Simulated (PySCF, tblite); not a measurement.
# C6H10BNS2: geometry, infrared bands and NMR shifts

Wanted: the infrared bands and NMR shifts of C6H10BNS2 (`C=CCNB1CSC=CS1`), by calculation.

Computed with tblite 0.8.0 and PySCF 2.14.0, with density-fitted response routines of our own, on a single molecule in the gas phase. Atoms count from 0, in the outputs and in this text.

### Step 1. The starting structure

20 atoms, charge 0, multiplicity 1; geometry from: force field or distance geometry start.

Bonds of the start (Å): C0–C1 1.35, C1–C2 1.49, C2–N3 1.48, N3–B4 1.53, B4–C5 1.60, C5–S6 1.83, S6–C7 1.81, C7–C8 1.35, C8–S9 1.80, S9–B4 1.90, C0–H10 1.07, C0–H11 1.09, C1–H12 1.08, C2–H13 1.12, C2–H14 1.12, N3–H15 1.03, C5–H16 1.11, C5–H17 1.11, C7–H18 1.09, C8–H19 1.08.

### Step 2. Optimising the geometry with GFN2-xTB

What the job is given:

```
{"job": {"kind": "relax", "xc": "GFN2-xTB", "basis": "xTB"}, "charge": 0, "multiplicity": 1}
C      3.307100    -0.553600     0.474200
C      2.427500    -1.297900    -0.219900
C      0.986200    -0.946100    -0.289800
N      0.815100     0.332400    -1.021300
B     -0.643100     0.785600    -0.961700
C     -1.062700     1.986800     0.007900
S     -2.878400     2.097700     0.202100
C     -3.064600     0.378000     0.725400
C     -2.688100    -0.629100    -0.087900
S     -2.021900    -0.280600    -1.718000
H      4.341100    -0.838500     0.524600
H      2.968600     0.346500     0.988900
H      2.780000    -2.201200    -0.694800
H      0.442100    -1.762000    -0.824300
H      0.570400    -0.854200     0.744700
H      1.056400     0.172500    -2.006400
H     -0.676100     2.946800    -0.400300
H     -0.597100     1.814500     1.006000
H     -3.378300     0.158300     1.744600
H     -2.689500    -1.645300     0.284100
```

Launch:

```sh
$ OMP_NUM_THREADS=1 python probes_run.py task.json out
```

The driver reads the jobs from task.json and runs them one after another.

The log of the run:

```text
step      E/eV     max force
  0    -775.81297    2.237
  1    -775.98352    1.639
  2    -776.08847    0.707
  3    -776.12672    0.497
  4    -776.15254    0.372
  5    -776.17031    0.332
  6    -776.19257    0.310
  7    -776.20620    0.288
  8    -776.21546    0.202
  9    -776.22161    0.173
 10    -776.22927    0.254
 11    -776.24015    0.368
 12    -776.25502    0.429
 13    -776.27287    0.364
 14    -776.29072    0.294
 15    -776.30475    0.319
 16    -776.31779    0.435
 17    -776.33184    0.413
 18    -776.34189    0.268
 19    -776.34979    0.201
 20    -776.35832    0.204
 21    -776.36760    0.296
 22    -776.37817    0.326
 23    -776.38957    0.267
 24    -776.39982    0.321
 25    -776.40687    0.367
 26    -776.42014    0.262
 27    -776.43574    0.238
 28    -776.44621    0.236
 29    -776.45747    0.354
 30    -776.46850    0.272
 31    -776.48131    0.339
 32    -776.49328    0.340
 33    -776.50429    0.392
 34    -776.51917    0.278
 35    -776.53666    0.237
 36    -776.54582    0.215
 37    -776.56466    0.307
 38    -776.58360    0.377
 39    -776.59599    0.288
 40    -776.61095    0.252
 41    -776.62814    0.311
 42    -776.64705    0.293
 43    -776.66036    0.312
 44    -776.67034    0.305
 45    -776.68073    0.244
 46    -776.69025    0.203
 47    -776.69923    0.188
 48    -776.70534    0.176
 49    -776.70988    0.122
 50    -776.71321    0.157
 51    -776.71716    0.125
 52    -776.72184    0.152
 53    -776.72635    0.132
 54    -776.72936    0.111
 55    -776.73241    0.126
 56    -776.73563    0.145
 57    -776.73937    0.157
 58    -776.74313    0.168
 59    -776.74694    0.157
 60    -776.75084    0.174
 61    -776.75541    0.203
 62    -776.76076    0.226
 63    -776.76849    0.275
 64    -776.77913    0.330
 65    -776.79647    0.427
 66    -776.81538    0.479
 67    -776.85409    0.724
 68    -776.89413    1.055
 69    -776.91846    1.446
 70    -777.00119    0.548
 71    -777.04623    0.723
 72    -777.08665    0.821
 73    -777.13906    0.622
 74    -777.19022    0.768
 75    -777.21833    1.416
 76    -777.24465    1.140
 77    -777.28412    0.424
 78    -777.31408    0.282
 79    -777.34897    0.344
 80    -777.37195    0.294
 81    -777.39477    0.376
 82    -777.42043    0.396
 83    -777.44098    0.400
 84    -777.45756    0.323
 85    -777.47126    0.277
 86    -777.48791    0.272
 87    -777.50517    0.251
 88    -777.52276    0.217
 89    -777.53540    0.240
 90    -777.54449    0.269
 91    -777.55071    0.193
 92    -777.55561    0.198
 93    -777.56169    0.192
 94    -777.56802    0.221
 95    -777.57300    0.175
 96    -777.57701    0.146
 97    -777.58100    0.149
 98    -777.58422    0.125
 99    -777.58616    0.078
100    -777.58705    0.063
101    -777.58770    0.068
102    -777.58842    0.056
103    -777.58904    0.054
104    -777.58954    0.051
105    -777.59000    0.049
106    -777.59046    0.040
107    -777.59089    0.045
108    -777.59125    0.047
109    -777.59157    0.040
110    -777.59194    0.051
111    -777.59243    0.052
112    -777.59305    0.050
113    -777.59374    0.057
114    -777.59445    0.059
115    -777.59520    0.070
116    -777.59604    0.063
117    -777.59692    0.066
118    -777.59778    0.074
119    -777.59852    0.073
120    -777.59918    0.073
121    -777.59979    0.052
122    -777.60039    0.061
123    -777.60093    0.061
124    -777.60139    0.043
125    -777.60175    0.039
126    -777.60204    0.036
127    -777.60227    0.034
128    -777.60247    0.033
129    -777.60266    0.034
130    -777.60285    0.033
131    -777.60302    0.028
132    -777.60316    0.020
133    -777.60327    0.022
134    -777.60340    0.024
135    -777.60356    0.028
136    -777.60381    0.037
137    -777.60419    0.046
138    -777.60479    0.060
139    -777.60572    0.074
140    -777.60710    0.099
141    -777.60867    0.129
142    -777.61022    0.124
143    -777.61135    0.115
144    -777.61234    0.064
145    -777.61300    0.087
146    -777.61361    0.053
147    -777.61442    0.057
148    -777.61548    0.103
149    -777.61683    0.081
150    -777.61818    0.080
151    -777.61925    0.099
152    -777.61787    0.179
153    -777.62013    0.054
154    -777.62051    0.048
155    -777.62111    0.049
156    -777.62212    0.087
157    -777.62275    0.067
158    -777.62353    0.065
159    -777.62453    0.084
160    -777.62567    0.077
161    -777.62654    0.074
162    -777.62751    0.102
163    -777.62840    0.192
164    -777.63005    0.168
165    -777.63139    0.083
166    -777.63350    0.099
167    -777.63462    0.124
168    -777.63624    0.124
169    -777.63731    0.206
170    -777.63703    0.216
171    -777.64071    0.100
172    -777.64213    0.090
173    -777.64618    0.143
174    -777.64773    0.201
175    -777.65050    0.145
176    -777.65451    0.205
177    -777.65765    0.138
178    -777.66091    0.136
179    -777.66589    0.171
180    -777.66967    0.272
181    -777.66829    0.486
182    -777.67635    0.127
183    -777.67888    0.122
184    -777.68341    0.126
185    -777.68540    0.145
186    -777.68770    0.141
187    -777.69044    0.106
188    -777.69234    0.111
189    -777.69356    0.096
190    -777.69453    0.074
191    -777.69519    0.057
192    -777.69568    0.057
193    -777.69613    0.071
194    -777.69644    0.039
195    -777.69660    0.023
196    -777.69670    0.021
197    -777.69676    0.019
198    -777.69681    0.016
199    -777.69686    0.015
200    -777.69691    0.020
201    -777.69695    0.017
202    -777.69699    0.017
203    -777.69704    0.016
204    -777.69711    0.018
205    -777.69722    0.025
206    -777.69738    0.035
207    -777.69757    0.035
208    -777.69776    0.039
209    -777.69796    0.038
210    -777.69819    0.037
211    -777.69849    0.044
212    -777.69881    0.046
213    -777.69913    0.062
214    -777.69943    0.047
215    -777.69984    0.061
216    -777.70017    0.065
217    -777.70055    0.043
218    -777.70074    0.025
219    -777.70084    0.028
220    -777.70092    0.029
221    -777.70102    0.024
222    -777.70118    0.030
223    -777.70126    0.028
224    -777.70136    0.031
225    -777.70143    0.021
226    -777.70149    0.019
227    -777.70156    0.021
228    -777.70164    0.021
229    -777.70175    0.022
230    -777.70187    0.022
231    -777.70200    0.042
232    -777.70215    0.041
233    -777.70236    0.030
234    -777.70257    0.039
235    -777.70279    0.028
236    -777.70300    0.050
237    -777.70239    0.106
238    -777.70329    0.036
239    -777.70341    0.037
240    -777.70370    0.029
241    -777.70381    0.025
242    -777.70415    0.037
243    -777.70432    0.034
244    -777.70449    0.033
245    -777.70463    0.032
246    -777.70485    0.036
247    -777.70499    0.051
248    -777.70511    0.035
249    -777.70524    0.023
250    -777.70535    0.015
251    -777.70540    0.014
252    -777.70545    0.015
253    -777.70548    0.019
254    -777.70551    0.018
255    -777.70553    0.016
256    -777.70556    0.011
257    -777.70557    0.008
```

The steps of the relaxation: (not every step is listed)

```csv
step,energy from step 0 (eV),largest force (eV/Å)
0,0.0000,2.2370
1,-0.1706,1.6393
2,-0.2755,0.7068
3,-0.3138,0.4975
4,-0.3396,0.3725
5,-0.3573,0.3318
6,-0.3796,0.3103
7,-0.3932,0.2881
8,-0.4025,0.2018
32,-0.6803,0.3398
56,-0.9227,0.1450
80,-1.5590,0.2943
104,-1.7766,0.0515
128,-1.7895,0.0327
152,-1.8049,0.1790
176,-1.8415,0.2052
200,-1.8839,0.0198
224,-1.8884,0.0313
248,-1.8921,0.0348
252,-1.8925,0.0147
253,-1.8925,0.0190
254,-1.8925,0.0182
255,-1.8926,0.0158
256,-1.8926,0.0114
257,-1.8926,0.0077
```

Distances of close pairs at the start and the end, largest changes first:

```csv
bond,before (Å),after (Å),change (Å)
N3–B4,1.528,1.383,-0.145
B4–S9,1.900,1.817,-0.083
S6–C7,1.807,1.750,-0.057
C8–S9,1.795,1.758,-0.037
C2–N3,1.483,1.454,-0.029
C0–C1,1.345,1.319,-0.026
C5–H17,1.115,1.089,-0.025
C2–H14,1.119,1.095,-0.023
```

The next job starts from the end point, and lists it.

### Step 3. Infrared spectrum with GFN2-xTB

What the job is given:

```
{"job": {"kind": "ir", "xc": "GFN2-xTB", "basis": "xTB"}, "charge": 0, "multiplicity": 1}
C      3.838846    -1.178055    -0.364101
C      2.549673    -1.015727    -0.591049
C      1.505702    -0.925928     0.482704
N      0.739173     0.303705     0.364667
B     -0.566904     0.454419    -0.064676
C     -1.232962     1.890420    -0.168810
S     -2.774050     1.984042     0.820777
C     -3.665667     0.626899     0.168245
C     -3.189757    -0.466867    -0.419528
S     -1.523496    -1.005191    -0.572047
H      4.556003    -1.238797    -1.164368
H      4.231053    -1.271982     0.635519
H      2.168103    -0.920757    -1.598627
H      0.809450    -1.763881     0.382110
H      1.974190    -0.973125     1.471582
H      1.296696     1.118581     0.578558
H     -1.514803     2.157478    -1.189848
H     -0.604489     2.686845     0.227693
H     -4.730674     0.759579     0.280740
H     -3.871238    -1.210978    -0.801361
```

The log of the run:

```text
mode    cm-1     km/mol
  1      27.4      0.08
  2      44.7      0.87
  3      53.7      0.24
  4      92.3      7.10
  5     114.6      0.81
  6     169.7      1.90
  7     244.6      0.44
  8     268.6      0.17
  9     342.7      0.90
 10     353.8      0.54
 11     391.4      3.68
 12     441.6      5.20
 13     466.8      0.05
 14     542.3      5.77
 15     610.9      1.67
 16     636.3     26.31
 17     657.8     40.95
 18     679.7     13.42
 19     690.0      8.66
 20     729.8     19.49
 21     786.5     19.46
 22     806.9     62.90
 23     834.4      4.32
 24     899.8     13.45
 25     911.6     13.51
 26     952.6     22.56
 27    1014.2     11.95
 28    1028.5     58.64
 29    1056.4      0.25
 30    1086.3     10.78
 31    1126.6     13.30
 32    1175.2      2.23
 33    1184.9      4.60
 34    1194.5     15.85
 35    1257.1     51.43
 36    1262.8     17.20
 37    1290.8     36.06
 38    1327.0     20.03
 39    1412.0      0.70
 40    1443.4      3.61
 41    1450.3     20.31
 42    1462.5    313.18
 43    1605.1     30.34
 44    1717.3     11.26
 45    2932.7     40.97
 46    2951.6     11.73
 47    2955.8     15.02
 48    3000.7     19.11
 49    3068.4     24.78
 50    3071.7      2.11
 51    3083.3     13.98
 52    3099.9     25.00
 53    3129.7     40.96
 54    3429.2      3.54
```

Which atoms move in the most intense modes:

```csv
cm⁻¹,km/mol,atoms
658,41.0,"H15 39 %, N3 21 %"
807,62.9,"C7 27 %, C8 23 %, H19 14 %"
1028,58.6,"H12 30 %, H11 22 %, B4 14 %"
1257,51.4,"H19 44 %, H18 32 %, C7 11 %, C8 10 %"
1291,36.1,"H15 31 %, H14 21 %, H12 20 %, B4 11 %"
1462,313.2,"N3 42 %, B4 31 %, H15 10 %"
2933,41.0,H14 92 %
3130,41.0,"H10 70 %, H11 19 %"
```

### Step 4. Nuclear shieldings: PBE0/pcSseg-1

Settings changed since step 3:

```diff
@@ -1,2 +1,2 @@
-{"job": {"kind": "ir", "xc": "GFN2-xTB", "basis": "xTB"}, "charge": 0, "multiplicity": 1}
+{"job": {"kind": "nmr", "xc": "PBE0", "basis": "pcSseg-1"}, "charge": 0, "multiplicity": 1}
 C      3.838846    -1.178055    -0.364101
```

With the program's defaults for keys left out, this is: GIAO PBE0/pcSseg-1 NMR shielding, non-relativistic, gas phase.

The log of the run:

```text
coarse grid: 18112 points
cycle   1  E = -1109.8384378504  dE =  1.443e+00  |g| = 4.083e-01  |ddm| = 4.264e+00
cycle   2  E = -1109.8463559672  dE = -7.918e-03  |g| = 3.900e-01  |ddm| = 7.046e-01
cycle   3  E = -1109.8822362834  dE = -3.588e-02  |g| = 7.573e-02  |ddm| = 3.607e-01
cycle   4  E = -1109.8834579586  dE = -1.222e-03  |g| = 2.942e-02  |ddm| = 1.044e-01
cycle   5  E = -1109.8836461612  dE = -1.882e-04  |g| = 6.791e-03  |ddm| = 2.855e-02
cycle   6  E = -1109.8836555064  dE = -9.345e-06  |g| = 2.826e-03  |ddm| = 8.944e-03
final grid: 166664 points
cycle   7  E = -1109.9452406619  dE = -3.687e-05  |g| = 1.285e-02  |ddm| = 3.786e-02
cycle   8  E = -1109.9452035895  dE =  3.707e-05  |g| = 1.751e-02  |ddm| = 2.929e-02
cycle   9  E = -1109.9452816991  dE = -7.811e-05  |g| = 1.431e-03  |ddm| = 1.871e-02
cycle  10  E = -1109.9452822295  dE = -5.304e-07  |g| = 3.214e-04  |ddm| = 1.768e-03
cycle  11  E = -1109.9452822522  dE = -2.269e-08  |g| = 1.574e-04  |ddm| = 4.618e-04
cycle  12  E = -1109.9452822583  dE = -6.160e-09  |g| = 3.066e-05  |ddm| = 1.575e-04
cycle  13  E = -1109.9452822585  dE = -2.233e-10  |g| = 1.016e-05  |ddm| = 3.943e-05
converged SCF energy = -1109.9452822585

GIAO shielding tensors (ppm)
atom      isotropic    diamagn.    paramagn.     s11        s22        s33       span
  0 C       64.602     251.555    -186.953    -48.006     81.167    160.645    208.651
  1 C       38.957     256.590    -217.633    -83.334     51.175    149.031    232.365
  2 C      133.057     243.704    -110.647    110.774    137.943    150.453     39.679
  3 N      139.916     323.282    -183.366     59.280    167.125    193.344    134.063
  4 B       66.917     193.084    -126.167     34.188     59.744    106.818     72.630
  5 C      167.891     252.192     -84.301    161.613    162.962    179.099     17.486
  6 S      518.192    1055.041    -536.848    293.072    481.807    779.697    486.624
  7 C       59.519     256.303    -196.784    -40.634     64.911    154.281    194.915
  8 C       63.768     257.659    -193.891    -43.554     78.152    156.705    200.258
  9 S      515.640    1060.524    -544.884    357.196    520.209    669.515    312.319
 10 H       26.372      27.276      -0.904     23.226     25.361     30.528      7.302
 11 H       26.282      29.683      -3.400     22.590     25.756     30.500      7.910
 12 H       25.653      32.011      -6.358     22.158     24.554     30.246      8.088
 13 H       27.310      31.033      -3.723     21.995     28.635     31.301      9.306
 14 H       28.221      31.189      -2.968     23.724     27.370     33.569      9.844
 15 H       27.974      34.870      -6.896     20.961     29.622     33.339     12.378
 16 H       29.425      30.824      -1.398     24.148     27.324     36.804     12.656
 17 H       30.252      31.880      -1.627     25.329     29.122     36.306     10.977
 18 H       25.491      26.616      -1.125     21.396     26.741     28.336      6.940
 19 H       25.491      28.772      -3.281     21.161     27.008     28.303      7.143
```

Run time: 71 s. Hardware: 1 thread of Arm Neoverse V1, shared host; peak memory 1 GiB.

Shifts follow as δ = σ(reference) − σ, with reference shieldings (ppm) from runs at the same level and on the same kind of geometry: ¹H TMS 31.72, ¹³C TMS 186.9, ¹⁵N NH3 267.7, ¹¹B BF3·OEt2 100.1, ³³S CS2 504. The references are single molecules in the gas phase, so shifts against H2O, NH3, PH3, H3PO4 or CFCl3 are not on the usual liquid scales and can be off by tens of ppm. Atoms listed in one row are averaged.

```csv
atoms,environment,σ (ppm),δ (ppm),δ scaled to CDCl3
C1,alkene CH,39.0,148.0,142.5
C7,alkene CH,59.5,127.4,118.0
C8,alkene CH,63.8,123.2,113.9
C0,terminal =CH2 carbon,64.6,122.3,117.5
C2,allylic sp3 CH2 bonded to N,133.1,53.9,50.7
C5,sp3 CH2 bonded to B and S,167.9,19.0,12.3
H19,hydrogen on an alkene CH,25.49,6.23,5.98
H18,hydrogen on an alkene CH,25.49,6.23,5.97
H12,hydrogen on an alkene CH,25.65,6.06,5.82
H11,hydrogen on a terminal =CH2 carbon,26.28,5.43,5.23
H10,hydrogen on a terminal =CH2 carbon,26.37,5.35,5.14
"H13, H14",hydrogen on an allylic sp3 CH2 bonded to N,27.77,3.95,3.83
H15,"hydrogen on a nitrogen bonded to C, B",27.97,3.74,–
"H16, H17",hydrogen on an sp3 CH2 bonded to B and S,29.84,1.88,1.88
N3,"nitrogen bonded to C, B, H",139.9,127.8,–
B4,"boron bonded to C, N, S, in a 6-membered ring",66.9,33.2,–
S9,"sulfur bonded to C, B, in a 6-membered ring",516,-12,–
S6,sulfide sulfur,518,-14,–
```

The scaled column applies a straight-line fit of computed shieldings to shifts measured in CDCl3, with any fitted terms for Cl, Br or S neighbours (root-mean-square error 0.16 ppm for H, 1.9 ppm for C).

Charges from the same density, by scheme (e):

```csv
atoms,Mulliken,IAO,Hirshfeld,ESP fit
C0,-0.14,-0.32,-0.10,-0.50
C1,-0.26,-0.14,-0.04,-0.11
C2,0.01,-0.15,-0.02,0.19
N3,-0.50,-0.36,-0.17,-0.62
B4,0.56,0.10,0.12,0.42
C5,-0.54,-0.48,-0.15,-0.49
S6,0.05,0.17,0.02,-0.08
C7,-0.23,-0.30,-0.09,-0.18
C8,-0.24,-0.30,-0.09,-0.19
S9,-0.15,0.09,-0.03,-0.19
```

Mayer bond orders: C0–C1 1.98, C1–C2 1.03, C2–N3 0.95, N3–B4 1.30, B4–C5 0.90, C5–S6 1.00, S6–C7 1.08, C7–C8 1.80, C8–S9 1.08, S9–B4 1.02.

Ring of atoms B4, C5, S6, C7, C8, S9: NICS(0) -3.1, NICS(1) -2.7, NICS(1)zz 1.3 ppm (means of both faces).

The fields below are evaluated on a grid from the run's orbitals.

Frontier orbitals at PBE0/pcSseg-1, with the share of their density that lies nearest to each atom:

```csv
orbital,energy (eV),lies on
HOMO,-5.81,S6 35 %; S9 20 %; C8 15 %
LUMO,-0.40,"B4 17 %; C7, C8 about 14 % each; S6 14 %"
```

ELF in a plane through or near 8 of the atoms.

Values, 10 rows by 14 columns:
```
0.00 0.00 0.00 0.00 0.00 0.00 0.00 0.00 0.00 0.00 0.00 0.00 0.00 0.00
0.00 0.00 0.00 0.00 0.00 0.00 0.00 0.00 0.03 0.00 0.00 0.00 0.00 0.00
0.00 0.00 0.00 0.00 0.00 0.00 0.01 0.59 1.00 0.08 0.42 0.30 0.00 0.00
0.00 0.00 0.01 0.19 0.24 0.05 0.80 0.06 0.77 0.59 0.91 0.76 0.00 0.00
0.00 0.00 0.13 0.58 0.76 0.05 0.79 0.40 0.95 0.50 0.65 0.09 0.00 0.00
0.00 0.01 0.47 0.78 0.31 0.72 0.39 0.33 0.73 0.10 0.46 0.88 0.49 0.00
0.00 0.00 0.11 0.67 0.68 0.15 0.22 0.64 0.82 0.62 0.51 0.13 0.05 0.00
0.00 0.00 0.00 0.14 0.09 0.01 0.01 0.86 0.87 0.28 1.00 0.13 0.00 0.00
0.00 0.00 0.00 0.00 0.00 0.00 0.00 0.19 0.24 0.01 0.66 0.01 0.00 0.00
0.00 0.00 0.00 0.00 0.00 0.00 0.00 0.00 0.00 0.00 0.00 0.00 0.00 0.00
```
The map spans 14.7 Å across and 10.1 Å up, centred on the molecule. Atoms in the plane (x, y in Å): C0 (-4.0, -0.1), C1 (-2.7, -0.4), B4 (0.7, 0.3), C5 (1.7, 1.5), C8 (2.9, -1.4), S9 (1.2, -1.4), H17 (1.3, 2.4), H19 (3.4, -2.3).

On the surface of density 0.002 e/bohr³ the electrostatic potential runs from -0.92 V near S6 to 1.74 V near H15.

### Step 5. Outcome

| quantity | value |
| --- | --- |
| strongest single infrared mode (GFN2-xTB) | 1462 cm⁻¹, 313 km/mol |
| zero-point energy (GFN2-xTB) | 95.2 kcal/mol |
| ¹³C shifts against TMS (PBE0/pcSseg-1) | 148.0, 127.4, 123.2, 122.3, 53.9, 19.0 ppm |
| ¹H shifts against TMS (PBE0/pcSseg-1, means over atoms taken as alike) | 6.23, 6.23, 6.06, 5.43, 5.35, 3.95, 3.74, 1.88 ppm |
| ¹⁵N shifts against NH3 (PBE0/pcSseg-1) | 127.8 ppm |
| ¹¹B shifts against BF3·OEt2 (PBE0/pcSseg-1) | 33.2 ppm |
| ³³S shifts against CS2 (PBE0/pcSseg-1) | -12, -14 ppm |
| surface potential, least and greatest | -0.92 V and 1.74 V |

**Reading.** Over 257 steps the energy fell by 1.893 eV; of the close pairs, N3–B4 changed most, 1.528 to 1.383 Å. No mode is imaginary among the 54: a minimum at this level. The strongest single mode, at 1462 cm⁻¹, moves mainly N3 and B4. GFN2-xTB is a fitted tight-binding method: band positions and strengths are rough. Its intensities can rank the bands wrongly. At PBE0/pcSseg-1: Shielding is most anisotropic at S6 (span 487 ppm, paramagnetic term -537 ppm). By nearest atom (PBE0/pcSseg-1), the HOMO sits on S6 35 %; S9 20 % and the LUMO on B4 17 %; C7, C8 about 14 % each.
